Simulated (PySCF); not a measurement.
# C7H10N+: a tour of settings, part 2 of 2

PySCF 2.14.0. Atoms count from 0. Earlier steps stand in the parts before.

**4. Excited states and response: B3LPY/pcSseg-1**

What the job is given:

```
{"job": {"kind": "uv", "xc": "B3LPY", "basis": "pcSseg-1", "nstates": 1, "ntriplets": 5, "tda": false, "scf": {"level_shift": 0.9, "max_cycle": 94}}, "charge": 1, "multiplicity": 1}
C      3.039274     1.656007     0.697779
C      1.958629     1.197667     0.421576
C      0.682498     0.707578     0.146026
N      0.429250    -0.274140    -0.644196
C      1.457142    -0.986239    -1.354482
C     -0.930165    -0.728798    -0.884385
C     -1.907154    -0.308237     0.175131
C     -2.979572     0.422335    -0.067862
H      3.983481     2.057175     0.937642
H     -0.150566     1.201578     0.639243
H      2.409761    -0.464529    -1.281837
H      1.571755    -1.989213    -0.937026
H      1.176988    -1.090619    -2.403587
H     -0.904810    -1.822036    -0.949043
H     -1.250738    -0.347947    -1.861209
H     -1.701220    -0.684374     1.168725
H     -3.214153     0.788961    -1.053833
H     -3.679159     0.671149     0.710161
```

Method: B3LPY/pcSseg-1.

The program printed:

```text
KeyError: "LibXCFunctional: name 'B3LPY' not found."
```

Run time: 0.26 s. Hardware: 1 thread of Arm Neoverse V1, shared host.

Why it failed: No functional is called B3LPY: the name is misspelt. The remedy is to type the name correctly.

**5. NMR shieldings: PBE0/pcSseg-0**

The job, as its differences from that of step 4:

```diff
@@ -1,2 +1,2 @@
-{"job": {"kind": "uv", "xc": "B3LPY", "basis": "pcSseg-1", "nstates": 1, "ntriplets": 5, "tda": false, "scf": {"level_shift": 0.9, "max_cycle": 94}}, "charge": 1, "multiplicity": 1}
+{"job": {"kind": "nmr", "xc": "PBE0", "basis": "pcSseg-0", "pop": false, "scf": {"damp": 0.3}}, "charge": 1, "multiplicity": 1}
 C      3.039274     1.656007     0.697779
```

With the program's defaults for keys left out, this is: GIAO PBE0/pcSseg-0 NMR shielding, non-relativistic, gas phase.

The program printed:

```text
damping 0.30 in the first 6 cycles
final grid: 143168 points
cycle   1  E = -325.9856661911  dE =  1.385e+00  |g| = 4.317e-01  |ddm| = 4.292e+00
cycle   2  E = -325.9864829917  dE = -8.168e-04  |g| = 4.536e-01  |ddm| = 1.130e+00
cycle   3  E = -325.9610277363  dE =  2.546e-02  |g| = 5.509e-01  |ddm| = 9.905e-01
cycle   4  E = -325.9163081627  dE =  4.472e-02  |g| = 6.787e-01  |ddm| = 1.215e+00
cycle   5  E = -325.8336875200  dE =  8.262e-02  |g| = 8.920e-01  |ddm| = 1.467e+00
cycle   6  E = -325.2069318757  dE =  6.268e-01  |g| = 1.673e+00  |ddm| = 2.580e+00
cycle   7  E = -322.6095181755  dE =  2.597e+00  |g| = 3.382e+00  |ddm| = 4.701e+00
cycle   8  E = -326.0035244208  dE = -3.394e+00  |g| = 3.666e-01  |ddm| = 3.285e+00
cycle   9  E = -326.0066281288  dE = -3.104e-03  |g| = 3.692e-01  |ddm| = 7.080e-01
cycle  10  E = -326.0380907571  dE = -3.146e-02  |g| = 6.815e-02  |ddm| = 3.499e-01
cycle  11  E = -326.0392694172  dE = -1.179e-03  |g| = 2.167e-02  |ddm| = 7.021e-02
cycle  12  E = -326.0393834928  dE = -1.141e-04  |g| = 5.274e-03  |ddm| = 2.387e-02
cycle  13  E = -326.0393903873  dE = -6.895e-06  |g| = 1.175e-03  |ddm| = 6.331e-03
cycle  14  E = -326.0393906629  dE = -2.756e-07  |g| = 6.240e-04  |ddm| = 1.796e-03
cycle  15  E = -326.0393907565  dE = -9.355e-08  |g| = 1.527e-04  |ddm| = 5.986e-04
cycle  16  E = -326.0393907625  dE = -5.969e-09  |g| = 4.969e-05  |ddm| = 1.950e-04
cycle  17  E = -326.0393907631  dE = -6.044e-10  |g| = 1.335e-05  |ddm| = 5.458e-05
converged SCF energy = -326.0393907631

GIAO shielding tensors (ppm)
atom      isotropic    diamagn.    paramagn.     s11        s22        s33       span
  0 C       48.403     269.528    -221.126      4.001     16.685    124.523    120.522
  1 C      112.616     280.197    -167.580     16.347     29.553    291.949    275.602
  2 C       25.277     252.083    -226.805    -59.470    -11.152    146.454    205.924
  3 N       29.921     340.600    -310.679   -147.584     12.681    224.667    372.252
  4 C      147.065     244.304     -97.239    120.583    127.980    192.632     72.048
  5 C      129.013     243.004    -113.991    104.295    119.885    162.858     58.564
  6 C       61.864     262.070    -200.206    -55.010     71.347    169.255    224.265
  7 C       42.958     255.116    -212.158    -81.654     38.199    172.330    253.984
  8 H       27.388      28.255      -0.866     25.340     25.740     31.085      5.745
  9 H       25.246      29.155      -3.909     20.746     24.439     30.553      9.807
 10 H       28.078      28.925      -0.847     22.066     29.272     32.897     10.831
 11 H       29.035      28.165       0.870     24.946     26.755     35.403     10.457
 12 H       29.050      28.456       0.595     24.368     27.572     35.211     10.842
 13 H       28.430      30.599      -2.169     23.101     29.551     32.640      9.539
 14 H       28.762      31.520      -2.757     24.421     28.333     33.533      9.112
 15 H       27.243      31.187      -3.944     25.149     27.072     29.506      4.357
 16 H       26.446      29.298      -2.852     22.303     26.599     30.436      8.133
 17 H       26.402      27.285      -0.882     23.214     26.513     29.479      6.266
```

Run time: 11 s. Hardware: 1 thread of Arm Neoverse V1, shared host.

This run: δ C2 170.5, C7 152.9, C0 147.4, C6 134.0, H9 8.05, H17 6.89 ppm.

**6. Shielding tensors: BHandHLYP/MINI**

The job, as its differences from that of step 5:

```diff
@@ -1,2 +1,2 @@
-{"job": {"kind": "nmr", "xc": "PBE0", "basis": "pcSseg-0", "pop": false, "scf": {"damp": 0.3}}, "charge": 1, "multiplicity": 1}
+{"job": {"kind": "nmr", "xc": "BHandHLYP", "basis": "MINI", "pop": false}, "charge": 1, "multiplicity": 1}
 C      3.039274     1.656007     0.697779
```

With the program's defaults for keys left out, this is: GIAO BHandHLYP/MINI NMR shielding, non-relativistic, gas phase.

The program printed:

```text
coarse grid: 14864 points
cycle   1  E = -324.1046875869  dE =  2.288e+00  |g| = 4.020e-01  |ddm| = 6.535e+00
cycle   2  E = -324.1113618150  dE = -6.674e-03  |g| = 4.066e-01  |ddm| = 1.247e+00
cycle   3  E = -324.1630871156  dE = -5.173e-02  |g| = 9.560e-02  |ddm| = 6.977e-01
cycle   4  E = -324.1656882571  dE = -2.601e-03  |g| = 3.255e-02  |ddm| = 1.575e-01
cycle   5  E = -324.1659741087  dE = -2.859e-04  |g| = 1.250e-02  |ddm| = 5.345e-02
cycle   6  E = -324.1660202323  dE = -4.612e-05  |g| = 1.535e-03  |ddm| = 1.767e-02
cycle   7  E = -324.1660213108  dE = -1.078e-06  |g| = 6.484e-04  |ddm| = 3.459e-03
final grid: 143168 points
cycle   8  E = -324.1583399070  dE = -1.754e-06  |g| = 1.266e-03  |ddm| = 5.717e-03
cycle   9  E = -324.1583398019  dE =  1.051e-07  |g| = 1.501e-03  |ddm| = 3.677e-03
cycle  10  E = -324.1583404221  dE = -6.202e-07  |g| = 1.088e-04  |ddm| = 1.938e-03
cycle  11  E = -324.1583404253  dE = -3.159e-09  |g| = 8.435e-05  |ddm| = 2.597e-04
cycle  12  E = -324.1583404274  dE = -2.154e-09  |g| = 2.247e-05  |ddm| = 1.286e-04
cycle  13  E = -324.1583404276  dE = -1.446e-10  |g| = 8.241e-06  |ddm| = 4.052e-05
converged SCF energy = -324.1583404276

GIAO shielding tensors (ppm)
atom      isotropic    diamagn.    paramagn.     s11        s22        s33       span
  0 C      112.294     259.717    -147.423     88.468     94.995    153.419     64.952
  1 C      181.151     258.656     -77.505    110.762    124.504    308.189    197.427
  2 C       91.759     242.575    -150.816     19.895     75.963    179.419    159.524
  3 N       96.200     296.282    -200.082    -50.745     86.162    253.182    303.927
  4 C      170.953     239.121     -68.168    147.913    158.758    206.188     58.276
  5 C      162.186     234.420     -72.234    147.582    151.437    187.538     39.957
  6 C      118.091     243.446    -125.355     25.076    124.347    204.851    179.775
  7 C       94.775     247.418    -152.642      8.252     76.350    199.725    191.473
  8 H       22.904      24.305      -1.401     19.967     20.101     28.644      8.677
  9 H       22.139      22.432      -0.293     15.865     22.523     28.030     12.166
 10 H       25.789      26.320      -0.532     18.853     27.444     31.069     12.216
 11 H       26.501      24.539       1.962     21.519     23.893     34.091     12.572
 12 H       26.466      26.096       0.370     20.699     24.798     33.901     13.203
 13 H       25.730      26.249      -0.518     18.977     26.708     31.506     12.529
 14 H       25.885      26.881      -0.996     20.205     25.790     31.660     11.454
 15 H       24.195      25.306      -1.111     21.100     25.118     26.366      5.266
 16 H       23.362      27.034      -3.671     18.665     23.057     28.365      9.699
 17 H       22.723      26.705      -3.981     19.240     22.015     26.915      7.675
```

Run time: 4.6 s. Hardware: 1 thread of Arm Neoverse V1, shared host.

Key values: δ C2 138.3, C7 135.3, C0 117.8, C6 112.0, H9 8.74, H17 8.15 ppm.

**7. Run by run: NMR shifts**

Shifts (ppm) of some atoms, chosen among heavy atoms and hydrogens apart, with basis size and wall time:

| run | C2 | C0 | C6 | C1 | H17 | H8 | N3 | functions | time |
| --- | --- | --- | --- | --- | --- | --- | --- | --- | --- |
| HCTH407/pcSseg-1 | 151.3 | 135.4 | 127.5 | 80.3 | 6.50 | 5.86 | 249.4 | 186 | 49 s |
| PBE0/pcSseg-0 | 170.5 | 147.4 | 134.0 | 83.2 | 6.89 | 5.90 | 239.2 | 92 | 11 s |
| BHandHLYP/MINI | 138.3 | 117.8 | 112.0 | 48.9 | 8.15 | 7.97 | 209.1 | 50 | 4.6 s |

**8. Results**

This closing draws on all 2 parts.

| quantity | value |
| --- | --- |
| 13C shifts against TMS (HCTH407/pcSseg-1) | 151.3, 137.4, 135.4, 127.5, 80.3, 65.3, 44.9 ppm |
| 1H shifts against TMS (HCTH407/pcSseg-1, means over atoms taken as alike) | 7.93, 6.50, 6.33, 5.95, 5.86, 4.55, 4.09 ppm |
| 15N shifts against NH3 (HCTH407/pcSseg-1) | 249.4 ppm |
| lowest singlet (PBE/def2-SVPD) | 2.82 eV (439 nm), f = 0.006 |
| brightest single state of those computed | state 4, 4.99 eV, f = 0.244 |
| lowest triplet | 2.73 eV |
| range of the shift of C2 (minimal bases aside) | 151.3 to 170.5 ppm |
| property runs in this session | 5, of which 1 failed and 1 gave unsound results |

Single values in the summary come from the first sound run of each kind (HCTH407/pcSseg-1; PBE/def2-SVPD), which need not be the best level. At HCTH407/pcSseg-1: The widest tensor belongs to N3: span 335 ppm, with a paramagnetic part of -315 ppm. By nearest atom (HCTH407/pcSseg-1), the HOMO sits on C6, C7 about 37 % each and the LUMO on C2 31 %; N3 24 %. The first singlet state (HOMO→LUMO 0.99) lies at 2.82 eV and is weak; of the 12 states computed, the strongest absorption comes from state 4 at 4.99 eV. The lowest triplet lies 0.09 eV below the lowest singlet (triplets in Tamm-Dancoff, singlets in full TDDFT). The lowest singlet moves an electron between orbitals on different atoms, a charge-transfer state, which PBE without long-range exact exchange places too low; its energy and rank are unsure. Leaving out the minimal-basis runs, which are unusable for shieldings: Across the 2 runs the shift of C2 moves most, between 151.3 (HCTH407/pcSseg-1) and 170.5 ppm (PBE0/pcSseg-0). Part of that comes from the computed reference.
